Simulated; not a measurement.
# Zr2AlN: the cost of one run

Computed with an electronic-structure code (DFT PBE, scalar-relativistic, plane waves, PAW, unless a step's input says otherwise).

2 further runs of the same task are left out: 1 for a known fault of the program, 1 set aside as unsound or not needed. Runs told in other sessions of the task aren't counted.

## 1. The structure to begin with

It takes space group P6_3/mmc (No. 194, hexagonal). The conventional cell has a = 3.252 Å, b = 3.252 Å, c = 14.421 Å, α = 90.00°, β = 90.00°, γ = 120.00°. Zr (site symmetry 3m) has 3 N at 2.27 Å in its first shell of neighbours. Al (site symmetry -6m2) has 6 Zr at 2.99 Å and 6 Al at 3.25 Å in its first shell of neighbours. N (site symmetry -3m) has 6 Zr at 2.27 Å in its first shell of neighbours.

Coordinates:

```
CELL_PARAMETERS angstrom
3.25188 0.00000 0.00000
-1.62594 2.81621 0.00000
0.00000 0.00000 14.42115
ATOMIC_POSITIONS crystal
Zr 0.66667 0.33333 0.58839
Zr 0.33333 0.66667 0.08839
Zr 0.33333 0.66667 0.41161
Zr 0.66667 0.33333 0.91161
Al 0.66667 0.33333 0.25000
Al 0.33333 0.66667 0.75000
N 0.00000 0.00000 0.50000
N 0.00000 0.00000 0.00000
```

It goes back to an entry of the Materials Project, which need not be the stable form.

It is the result of an earlier relaxation at this level (volume 16.51 Å³/atom; gap on the mesh: none (metal)).

Its energy, with the smearing taken to zero, is -18587.1721 eV for the 8-atom cell on a 12×12×4 mesh; differences below count from it.

## 2. Next cell: atoms packed at random at 1.16 times the crystal's volume

6 Zr, 3 Al, 3 N were thrown into a skewed cell at random, at 1.16 times a reference volume of the solid, and pushed apart as soft spheres.

The cell holds 6 Zr, 3 Al, 3 N: a = 5.894 Å, b = 6.368 Å, c = 6.172 Å, α = 95.22°, β = 95.03°, γ = 89.88°.

## 3. Relaxing on a coarse mesh

A cheap relaxation: coarse mesh, no symmetry, loose thresholds.

input.yaml

```yaml
crystal:
  lattice:
    - [5.887952, 8.7e-05, -0.264969]
    - [8.7e-05, 6.36123, -0.285401]
    - [-0.264969, -0.285401, 6.160142]
  atoms:
    - { symbol: Zr, position: [0.3449699935, 0.1636382656, 0.25192421] }
    - { symbol: Zr, position: [0.4215959585, 0.4157619622, 0.7585334827] }
    - { symbol: Zr, position: [0.1847094444, 0.6443206671, 0.1760623254] }
    - { symbol: Zr, position: [0.8586469495, 0.0152910766, 0.3988934706] }
    - { symbol: Zr, position: [0.90802051, 0.5651526158, 0.607885157] }
    - { symbol: Zr, position: [0.8892095563, 0.1784536075, 0.9164511872] }
    - { symbol: Al, position: [0.4792221501, 0.9331226319, 0.6283291822] }
    - { symbol: Al, position: [0.7050745246, 0.780188081, 0.9582967798] }
    - { symbol: Al, position: [0.6706514705, 0.4695533976, 0.1968331295] }
    - { symbol: "N", position: [0.1758436109, 0.1337620647, 0.6359734014] }
    - { symbol: "N", position: [0.4965603857, 0.0995210036, 0.9149383607] }
    - { symbol: "N", position: [0.5624799125, 0.7014302452, 0.4131775647] }
  symmetry: { detect: false }
basis:
  ecutwfc: 420
kpoints:
  mp_grid: { grid: [2, 2, 2], shift: [0.5, 0.5, 0.5] }
hamiltonian:
  xc: pbe
scf:
  occupations: { method: gaussian, width: 0.1 }
  lower_state_search: "off"
output:
  forces: true
  stress: true
  eigenvalues: true
relax:
  adjacent_minimum: "off"
  f_tol: 0.04
  max_steps: 70
  cell: { stress_tol: 0.3 }
```

Command:

```sh
> dft run input.yaml --threads 2 --pin off --max-ram 4096MiB --backend cpu --events-out ev --progress --plain --runs-dir out
```

Q: Estimate wall time and peak memory on 2 threads of Arm Neoverse N1, shared host.

About 3.9 min, with a peak of 0.48 GiB.
